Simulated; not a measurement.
# Chromium, beta-Sn type under PBEsol: structure, energy and stiffness, part 2 of 2

Aim: take chromium in the beta-Sn type structure, relax it, solve it on a dense k-mesh, then scale the cell to 7 volumes from 88 to 112 % of the relaxed one and try a fit of the equation of state. The start is antiferromagnetic (alternate layers). The k-meshes are 14×14×10 for the relaxation; 25×25×13 for the dense run; 17×17×9 for the volumes.

DFT, PBEsol, plane waves (420 eV) with PAW, scalar-relativistic. The steps go on from the part before.

## Step 3: Dense single point

Input file input.yaml:

```yaml
crystal:
  lattice:
    - [-1.7120169857, 1.7118999504, 1.1794628701]
    - [1.7118999504, -1.7120169857, 1.1794628701]
    - [2.8099240295, 2.8099240295, -1.1796772205]
  atoms:
    - { symbol: Cr, position: [0.9999665243, 3.34757e-05, 1.0], spin: 1.5 }
    - { symbol: Cr, position: [0.7500334757, 0.2499665243, 0.5], spin: -1.5 }
hamiltonian:
  xc: pbesol
  pseudopotentials:
    kind: paw
    paw:
      Cr: "pseudopotentials/Cr.paw"
basis:
  ecutwfc: 420
  fft_grid_basis: typed
kpoints:
  mp_grid: { grid: [25, 25, 13], shift: [0, 0, 0] }
magnetization:
  spin_polarized: true
scf:
  occupations: { method: fermi_dirac, width: 0.05 }
```

What it wrote (excerpt; [...] marks lines left out):

```text
Warning: <dir> the record states the generating functional pbe (its physics header spells it `PBE`), which answers neither for hamiltonian.xc's functional nor for the pbesol family's — results may be inconsistent (PPs are generated against a specific XC)
Warning: RAYON_NUM_THREADS=2 ignored (pool sized by the plan → 2); use --threads N
[...]
Pseudopotentials: kind: paw
Pseudopotential: Cr, paw, valence charge 14, recommended cutoff 420 eV (normal), <dir>
Functional definition: PBEsol
[...]
Crystal: 2 atoms, lattice volume = 22.695 Å³
Basis set: ecut = 420 eV, 435 PW (Γ)
Bands: 20, of which v1, the nominal top of the filled ones, is band 14 counted from 1 (13 counted from 0)
Symmetry: 2 space group operations
[...]
WARN: the starting moments were not kept: the SCF closed with an absolute magnetisation of 6.8e-6 μB, where they sum to 3 μB in size (2 sites). That is at most 0.1 of that sum. Measured as dr2_m measures the in/out step, that magnetisation stands 2.4e-11 eV from none, at or under the [...]
SCF converged after 12 iterations
Magnetization: 0.0000 μB (14.0000 up, 14.0000 down)
Absolute magnetization: 0.0000 μB (∫|ρ↑−ρ↓|, with the PAW one-centre terms)
Spin contamination: 0.0000 ħ² per cell (⟨S²⟩ above its minimum at these occupations)
Per-site moments (μB) at R_I (Å): [(3.140160665304528e-6, 0.9730568702277093), (-3.118007800905402e-6, 0.9730568702277093)]
Free energy (F): -6697.989938 eV
[...]
E sigma→0 (E₀):  -6697.983242 eV
Entropy (-TS):   -0.013393 eV (-6.696 meV/atom)
Fermi energy:    19.530438 eV
[...]
--- Band table (eV; the first three rows and the last of 4238) ---
[... band rows left out ...]
[...]
```

It took 5.9 min on 2 threads of Arm Neoverse V2, shared host; peak memory 2.6 GiB.

## Step 4: The cell scaled to 88 % of its volume

Input file input.yaml:

```yaml
crystal:
  lattice:
    - [-1.6405984362, 1.6404862831, 1.1302603633]
    - [1.6404862831, -1.6405984362, 1.1302603633]
    - [2.6927051583, 2.6927051583, -1.1304657718]
  atoms:
    - { symbol: Cr, position: [0.9999665243, 3.34757e-05, 1.0], spin: 1.5 }
    - { symbol: Cr, position: [0.7500334757, 0.2499665243, 0.5], spin: -1.5 }
hamiltonian:
  xc: pbesol
  pseudopotentials:
    kind: paw
    paw:
      Cr: "pseudopotentials/Cr.paw"
basis:
  ecutwfc: 420
  fft_grid_basis: typed
kpoints:
  mp_grid: { grid: [17, 17, 9], shift: [0, 0, 0] }
magnetization:
  spin_polarized: true
scf:
  occupations: { method: fermi_dirac, width: 0.05 }
  lower_state_search: "off"
output:
  stress: true
```

What it wrote (excerpt; [...] marks lines left out):

```text
Warning: <dir> the record states the generating functional pbe (its physics header spells it `PBE`), which answers neither for hamiltonian.xc's functional nor for the pbesol family's — results may be inconsistent (PPs are generated against a specific XC)
Warning: RAYON_NUM_THREADS=2 ignored (pool sized by the plan → 2); use --threads N
[...]
[... 3 set-up lines as earlier in the session ...]
[...]
Crystal: 2 atoms, lattice volume = 19.971 Å³
Basis set: ecut = 420 eV, 409 PW (Γ)
Bands: 20, of which v1, the nominal top of the filled ones, is band 14 counted from 1 (13 counted from 0)
[... 1 set-up line as earlier in the session ...]
[...]
WARN: the starting moments were not kept: the SCF closed with an absolute magnetisation of 2.4e-6 μB, where they sum to 3 μB in size (2 sites). That is at most 0.1 of that sum. Measured as dr2_m measures the in/out step, that magnetisation stands 2.2e-12 eV from none, at or under the [...]
SCF converged after 20 iterations
Magnetization: 0.0000 μB (14.0000 up, 14.0000 down)
Absolute magnetization: 0.0000 μB (∫|ρ↑−ρ↓|, with the PAW one-centre terms)
Spin contamination: 0.0000 ħ² per cell (⟨S²⟩ above its minimum at these occupations)
Per-site moments (μB) at R_I (Å): [(-9.767169492615376e-7, 0.9324648020177925), (9.95554108845932e-7, 0.9324648020177925)]
Free energy (F): -6697.652388 eV
[...]
E sigma→0 (E₀):  -6697.646362 eV
Entropy (-TS):   -0.012052 eV (-6.026 meV/atom)
Fermi energy:    22.653456 eV
[...]
--- Stress (GPa, compression-positive) ---
       44.325084       0.873565       0.028444
        0.873565      44.325084       0.028444
        0.028444       0.028444      43.919386
  P = ⅓ Tr σ = 44.1899 GPa (441.899 kbar)
```

Wall time 52 s (2 threads of Arm Neoverse V2, shared host); peak memory 0.79 GiB.

## Step 5: The cell scaled to 92 % of its volume

input.yaml, as its differences from that of step 4:

```diff
@@ -2,5 +2,5 @@
   lattice:
-    - [-1.6405984362, 1.6404862831, 1.1302603633]
-    - [1.6404862831, -1.6405984362, 1.1302603633]
-    - [2.6927051583, 2.6927051583, -1.1304657718]
+    - [-1.6650885906, 1.6649747633, 1.1471324084]
+    - [1.6649747633, -1.6650885906, 1.1471324084]
+    - [2.7329007136, 2.7329007136, -1.1473408832]
   atoms:
```

What it wrote (excerpt; [...] marks lines left out):

```text
Warning: <dir> the record states the generating functional pbe (its physics header spells it `PBE`), which answers neither for hamiltonian.xc's functional nor for the pbesol family's — results may be inconsistent (PPs are generated against a specific XC)
Warning: RAYON_NUM_THREADS=2 ignored (pool sized by the plan → 2); use --threads N
[...]
[... 3 set-up lines as earlier in the session ...]
[...]
Crystal: 2 atoms, lattice volume = 20.879 Å³
Basis set: ecut = 420 eV, 409 PW (Γ)
Bands: 20, of which v1, the nominal top of the filled ones, is band 14 counted from 1 (13 counted from 0)
[... 1 set-up line as earlier in the session ...]
[...]
WARN: the starting moments were not kept: the SCF closed with an absolute magnetisation of 6.8e-6 μB, where they sum to 3 μB in size (2 sites). That is at most 0.1 of that sum. Measured as dr2_m measures the in/out step, that magnetisation stands 1.8e-11 eV from none, at or under the [...]
SCF converged after 20 iterations
Magnetization: -0.0000 μB (14.0000 up, 14.0000 down)
Absolute magnetization: 0.0000 μB (∫|ρ↑−ρ↓|, with the PAW one-centre terms)
Spin contamination: 0.0000 ħ² per cell (⟨S²⟩ above its minimum at these occupations)
Per-site moments (μB) at R_I (Å): [(-2.8520755296872243e-6, 0.9463842392595567), (2.8122040572475574e-6, 0.9463842392595567)]
Free energy (F): -6697.850388 eV
[...]
E sigma→0 (E₀):  -6697.844129 eV
Entropy (-TS):   -0.012518 eV (-6.259 meV/atom)
Fermi energy:    21.526878 eV
[...]
--- Stress (GPa, compression-positive) ---
       26.341870       0.564476       0.007935
        0.564476      26.341870       0.007935
        0.007935       0.007935      26.300077
  P = ⅓ Tr σ = 26.3279 GPa (263.279 kbar)
```

It took 54 s on 2 threads of Arm Neoverse V2, shared host; peak memory 0.8 GiB.

## Step 6: The cell scaled to 96 % of its volume

input.yaml, as its differences from that of step 5:

```diff
@@ -2,5 +2,5 @@
   lattice:
-    - [-1.6650885906, 1.6649747633, 1.1471324084]
-    - [1.6649747633, -1.6650885906, 1.1471324084]
-    - [2.7329007136, 2.7329007136, -1.1473408832]
+    - [-1.6888787846, 1.6887633311, 1.1635222286]
+    - [1.6887633311, -1.6888787846, 1.1635222286]
+    - [2.7719474278, 2.7719474278, -1.163733682]
   atoms:
@@ -26 +26,5 @@
   stress: true
+  write_density: true
+  write_potential: true
+  elf: true
+  volumetric_format: npy
```

What it wrote (excerpt; [...] marks lines left out):

```text
Warning: <dir> the record states the generating functional pbe (its physics header spells it `PBE`), which answers neither for hamiltonian.xc's functional nor for the pbesol family's — results may be inconsistent (PPs are generated against a specific XC)
Warning: RAYON_NUM_THREADS=2 ignored (pool sized by the plan → 2); use --threads N
[...]
[... 3 set-up lines as earlier in the session ...]
[...]
Crystal: 2 atoms, lattice volume = 21.787 Å³
Basis set: ecut = 420 eV, 425 PW (Γ)
Bands: 20, of which v1, the nominal top of the filled ones, is band 14 counted from 1 (13 counted from 0)
[... 1 set-up line as earlier in the session ...]
[...]
WARN: the starting moments were not kept: the SCF closed with an absolute magnetisation of 1.2e-5 μB, where they sum to 3 μB in size (2 sites). That is at most 0.1 of that sum. Measured as dr2_m measures the in/out step, that magnetisation stands 6.0e-11 eV from none, at or under the [...]
SCF converged after 20 iterations
Magnetization: -0.0000 μB (14.0000 up, 14.0000 down)
Absolute magnetization: 0.0000 μB (∫|ρ↑−ρ↓|, with the PAW one-centre terms)
Spin contamination: 0.0000 ħ² per cell (⟨S²⟩ above its minimum at these occupations)
Per-site moments (μB) at R_I (Å): [(-5.223500441837591e-6, 0.9599058409578354), (5.140827958807427e-6, 0.9599058409578354)]
Free energy (F): -6697.957032 eV
[...]
E sigma→0 (E₀):  -6697.950538 eV
Entropy (-TS):   -0.012987 eV (-6.494 meV/atom)
Fermi energy:    20.488306 eV
[...]
--- Stress (GPa, compression-positive) ---
       11.771095       0.266152      -0.000586
        0.266152      11.771095      -0.000586
       -0.000586      -0.000586      11.915584
  P = ⅓ Tr σ = 11.8193 GPa (118.193 kbar)
--- Band table (eV; the first three rows and the last of 1386) ---
[... band rows left out ...]
[...]
```

Run time: 70 s. Hardware: 2 threads of Arm Neoverse V2, shared host; peak memory 0.82 GiB.

The maps below are laid out on this run's own conventional cell (a, b, c = 2.327, 4.777, 7.840 Å).

Density in a lattice plane of the grid's cell (edges 2.33 and 7.84 Å, at 0.250 of the third edge), which holds Cr. It is the smooth density of the valence electrons, not physical close to the nuclei.

Ten even steps from ' ' (0.28 e/Å³) to '@' (22.57 e/Å³):
```
                
                
                
  ::==::        
..**@@**..      
  ::==::        
                
                
                
                
                
                
                
          ::==::
..      ..**@@**
          ::==::
                
                
                
                
```
Columns run along the first of these edges and rows up along the second, over one cell in 8 and 20 even steps from the bottom left corner. Atoms in the plane (fractional): Cr at (0.25, 0.75), Cr at (0.75, 0.25).

## Step 7: The cell scaled to 100 % of its volume

input.yaml, as its differences from that of step 6:

```diff
@@ -2,5 +2,5 @@
   lattice:
-    - [-1.6888787846, 1.6887633311, 1.1635222286]
-    - [1.6887633311, -1.6888787846, 1.1635222286]
-    - [2.7719474278, 2.7719474278, -1.163733682]
+    - [-1.7120169857, 1.7118999504, 1.1794628701]
+    - [1.7118999504, -1.7120169857, 1.1794628701]
+    - [2.8099240295, 2.8099240295, -1.1796772205]
   atoms:
@@ -26,5 +26 @@
   stress: true
-  write_density: true
-  write_potential: true
-  elf: true
-  volumetric_format: npy
```

What it wrote (excerpt; [...] marks lines left out):

```text
Warning: <dir> the record states the generating functional pbe (its physics header spells it `PBE`), which answers neither for hamiltonian.xc's functional nor for the pbesol family's — results may be inconsistent (PPs are generated against a specific XC)
Warning: RAYON_NUM_THREADS=2 ignored (pool sized by the plan → 2); use --threads N
[...]
[... 3 set-up lines as earlier in the session ...]
[...]
Crystal: 2 atoms, lattice volume = 22.695 Å³
Basis set: ecut = 420 eV, 435 PW (Γ)
Bands: 20, of which v1, the nominal top of the filled ones, is band 14 counted from 1 (13 counted from 0)
[... 1 set-up line as earlier in the session ...]
[...]
WARN: the starting moments were not kept: the SCF closed with an absolute magnetisation of 1.0e-5 μB, where they sum to 3 μB in size (2 sites). That is at most 0.1 of that sum. Measured as dr2_m measures the in/out step, that magnetisation stands 4.2e-11 eV from none, at or under the [...]
SCF converged after 21 iterations
Magnetization: 0.0000 μB (14.0000 up, 14.0000 down)
Absolute magnetization: 0.0000 μB (∫|ρ↑−ρ↓|, with the PAW one-centre terms)
Spin contamination: 0.0000 ħ² per cell (⟨S²⟩ above its minimum at these occupations)
Per-site moments (μB) at R_I (Å): [(-4.330949596295369e-6, 0.9730568702277093), (4.3310207506225165e-6, 0.9730568702277093)]
Free energy (F): -6697.989378 eV
[...]
E sigma→0 (E₀):  -6697.982694 eV
Entropy (-TS):   -0.013368 eV (-6.684 meV/atom)
Fermi energy:    19.529976 eV
[...]
--- Stress (GPa, compression-positive) ---
       -0.084049      -0.008141       0.000583
       -0.008141      -0.084049       0.000583
        0.000583       0.000583       0.180623
  P = ⅓ Tr σ = 0.0042 GPa (0.042 kbar)
```

It took 65 s on 2 threads of Arm Neoverse V2, shared host; peak memory 0.83 GiB.

## Step 8: The cell scaled to 104 % of its volume

input.yaml, as its differences from that of step 7:

```diff
@@ -2,5 +2,5 @@
   lattice:
-    - [-1.7120169857, 1.7118999504, 1.1794628701]
-    - [1.7118999504, -1.7120169857, 1.1794628701]
-    - [2.8099240295, 2.8099240295, -1.1796772205]
+    - [-1.7345461086, 1.7344275331, 1.1949838983]
+    - [1.7344275331, -1.7345461086, 1.1949838983]
+    - [2.8469009545, 2.8469009545, -1.1952010694]
   atoms:
@@ -26 +26,5 @@
   stress: true
+  write_density: true
+  write_potential: true
+  elf: true
+  volumetric_format: npy
```

What it wrote (excerpt; [...] marks lines left out):

```text
Warning: <dir> the record states the generating functional pbe (its physics header spells it `PBE`), which answers neither for hamiltonian.xc's functional nor for the pbesol family's — results may be inconsistent (PPs are generated against a specific XC)
Warning: RAYON_NUM_THREADS=2 ignored (pool sized by the plan → 2); use --threads N
[...]
[... 3 set-up lines as earlier in the session ...]
[...]
Crystal: 2 atoms, lattice volume = 23.602 Å³
Basis set: ecut = 420 eV, 455 PW (Γ)
Bands: 20, of which v1, the nominal top of the filled ones, is band 14 counted from 1 (13 counted from 0)
[... 1 set-up line as earlier in the session ...]
[...]
WARN: the starting moments were not kept: the SCF closed with an absolute magnetisation of 6.8e-7 μB, where they sum to 3 μB in size (2 sites). That is at most 0.1 of that sum. Measured as dr2_m measures the in/out step, that magnetisation stands 2.8e-13 eV from none, at or under the [...]
SCF converged after 22 iterations
Magnetization: -0.0000 μB (14.0000 up, 14.0000 down)
Absolute magnetization: 0.0000 μB (∫|ρ↑−ρ↓|, with the PAW one-centre terms)
Spin contamination: 0.0000 ħ² per cell (⟨S²⟩ above its minimum at these occupations)
Per-site moments (μB) at R_I (Å): [(1.0338079231383609e-7, 0.9858617185242323), (-4.1440892620774874e-7, 0.9858617185242323)]
Free energy (F): -6697.961182 eV
[...]
E sigma→0 (E₀):  -6697.954331 eV
Entropy (-TS):   -0.013701 eV (-6.850 meV/atom)
Fermi energy:    18.644379 eV
[...]
--- Stress (GPa, compression-positive) ---
       -9.745533      -0.246716       0.004591
       -0.246716      -9.745533       0.004591
        0.004591       0.004591      -9.382949
  P = ⅓ Tr σ = -9.6247 GPa (-96.247 kbar)
--- Band table (eV; the first three rows and the last of 1386) ---
[... band rows left out ...]
[...]
```

It took 75 s on 2 threads of Arm Neoverse V2, shared host; peak memory 0.85 GiB.

## Step 9: The cell scaled to 108 % of its volume

input.yaml, as its differences from that of step 8:

```diff
@@ -2,5 +2,5 @@
   lattice:
-    - [-1.7345461086, 1.7344275331, 1.1949838983]
-    - [1.7344275331, -1.7345461086, 1.1949838983]
-    - [2.8469009545, 2.8469009545, -1.1952010694]
+    - [-1.7565047195, 1.756384643, 1.2101118827]
+    - [1.756384643, -1.7565047195, 1.2101118827]
+    - [2.8829415014, 2.8829415014, -1.2103318031]
   atoms:
```

What it wrote (excerpt; [...] marks lines left out):

```text
Warning: <dir> the record states the generating functional pbe (its physics header spells it `PBE`), which answers neither for hamiltonian.xc's functional nor for the pbesol family's — results may be inconsistent (PPs are generated against a specific XC)
Warning: RAYON_NUM_THREADS=2 ignored (pool sized by the plan → 2); use --threads N
[...]
[... 3 set-up lines as earlier in the session ...]
[...]
Crystal: 2 atoms, lattice volume = 24.510 Å³
Basis set: ecut = 420 eV, 469 PW (Γ)
Bands: 20, of which v1, the nominal top of the filled ones, is band 14 counted from 1 (13 counted from 0)
[... 1 set-up line as earlier in the session ...]
[...]
WARN: the starting moments were not kept: the SCF closed with an absolute magnetisation of 2.0e-6 μB, where they sum to 3 μB in size (2 sites). That is at most 0.1 of that sum. Measured as dr2_m measures the in/out step, that magnetisation stands 2.1e-12 eV from none, at or under the [...]
SCF converged after 23 iterations
Magnetization: -0.0000 μB (14.0000 up, 14.0000 down)
Absolute magnetization: 0.0000 μB (∫|ρ↑−ρ↓|, with the PAW one-centre terms)
Spin contamination: 0.0000 ħ² per cell (⟨S²⟩ above its minimum at these occupations)
Per-site moments (μB) at R_I (Å): [(7.561070289180386e-7, 0.9983423056849489), (-1.0170389925750947e-6, 0.9983423056849489)]
Free energy (F): -6697.883667 eV
[...]
E sigma→0 (E₀):  -6697.876645 eV
Entropy (-TS):   -0.014043 eV (-7.022 meV/atom)
Fermi energy:    17.824039 eV
[...]
--- Stress (GPa, compression-positive) ---
      -17.609143      -0.449133       0.007894
       -0.449133     -17.609143       0.007894
        0.007894       0.007894     -17.167900
  P = ⅓ Tr σ = -17.4621 GPa (-174.621 kbar)
--- Band table (eV; the first three rows and the last of 1386) ---
[... band rows left out ...]
[...]
```

Wall time 1.9 min (2 threads of Arm Neoverse V2, shared host); peak memory 0.87 GiB.

## Step 10: The cell scaled to 112 % of its volume

input.yaml, as its differences from that of step 9:

```diff
@@ -2,5 +2,5 @@
   lattice:
-    - [-1.7565047195, 1.756384643, 1.2101118827]
-    - [1.756384643, -1.7565047195, 1.2101118827]
-    - [2.8829415014, 2.8829415014, -1.2103318031]
+    - [-1.7779276201, 1.7778060791, 1.2248707992]
+    - [1.7778060791, -1.7779276201, 1.2248707992]
+    - [2.9181027899, 2.9181027899, -1.2250934019]
   atoms:
@@ -26,5 +26 @@
   stress: true
-  write_density: true
-  write_potential: true
-  elf: true
-  volumetric_format: npy
```

What it wrote (excerpt; [...] marks lines left out):

```text
Warning: <dir> the record states the generating functional pbe (its physics header spells it `PBE`), which answers neither for hamiltonian.xc's functional nor for the pbesol family's — results may be inconsistent (PPs are generated against a specific XC)
Warning: RAYON_NUM_THREADS=2 ignored (pool sized by the plan → 2); use --threads N
[...]
[... 3 set-up lines as earlier in the session ...]
[...]
Crystal: 2 atoms, lattice volume = 25.418 Å³
Basis set: ecut = 420 eV, 497 PW (Γ)
Bands: 20, of which v1, the nominal top of the filled ones, is band 14 counted from 1 (13 counted from 0)
[... 1 set-up line as earlier in the session ...]
[...]
WARN: the starting moments were not kept: the SCF closed with an absolute magnetisation of 1.0e-5 μB, where they sum to 3 μB in size (2 sites). That is at most 0.1 of that sum. Measured as dr2_m measures the in/out step, that magnetisation stands 4.9e-11 eV from none, at or under the [...]
SCF converged after 24 iterations
Magnetization: 0.0000 μB (14.0000 up, 14.0000 down)
Absolute magnetization: 0.0000 μB (∫|ρ↑−ρ↓|, with the PAW one-centre terms)
Spin contamination: 0.0000 ħ² per cell (⟨S²⟩ above its minimum at these occupations)
Per-site moments (μB) at R_I (Å): [(5.119562687474676e-6, 1.010518411827421), (-3.545477962494467e-6, 1.010518411827421)]
Free energy (F): -6697.766067 eV
[...]
E sigma→0 (E₀):  -6697.758854 eV
Entropy (-TS):   -0.014427 eV (-7.213 meV/atom)
Fermi energy:    17.061920 eV
[...]
--- Stress (GPa, compression-positive) ---
      -23.986731      -0.624950       0.009378
       -0.624950     -23.986731       0.009378
        0.009378       0.009378     -23.493822
  P = ⅓ Tr σ = -23.8224 GPa (-238.224 kbar)
```

It took 95 s on 2 threads of Arm Neoverse V2, shared host; peak memory 0.9 GiB.

## Step 11: Energy and pressure against volume

The cell was scaled evenly, with its shape and the fractional positions fixed.

```tsv
V (Å³/atom)	E − E₀ (meV/atom)	P from the stress (GPa)	P from the fit (GPa)
9.986	168.1	44.19	44.18
10.440	69.3	26.33	26.28
10.893	16.1	11.82	11.77
11.347	0.0	0.00	-0.03
11.801	14.2	-9.62	-9.64
12.255	53.0	-17.46	-17.49
12.709	111.9	-23.82	-23.90
```

Fit (Birch-Murnaghan, third order): V₀ = 11.346 Å³/atom, B₀ = 266 GPa, B₀′ = 4.1, largest residual 0.03 meV/atom.

## Step 12: What came out

The summary covers parts 1 to 2.

```
                      quantity                                  value
space group (spins left aside)                          Fddd (No. 70)
             conventional cell  a = 2.359 Å, b = 4.842 Å, c = 7.947 Å
                        volume                         11.347 Å³/atom
             shortest distance                                2.359 Å
               gap on the mesh           none (levels filled in part)
                magnetic state                           non-magnetic
               relative to bcc                          +202 meV/atom
                   V₀, B₀, B₀′           11.346 Å³/atom, 266 GPa, 4.1
```

**Reading.** The relaxation shrank the cell by 9.9 % in volume. The cell has left its prototype: it ends as Fddd. What follows belongs to that structure, not to the type named at the start. The mesh has less symmetry than the lattice, which may have let the distortion in. It lies 202 meV/atom above the element's reference form at the same level (bcc, from a run of its own), so it is far from stable. The moments die out: the run ends non-magnetic. Levels at the Fermi energy are filled in part, as in a metal. The fitted modulus is 266 GPa; letting shape and positions relax at each volume could only lower it.
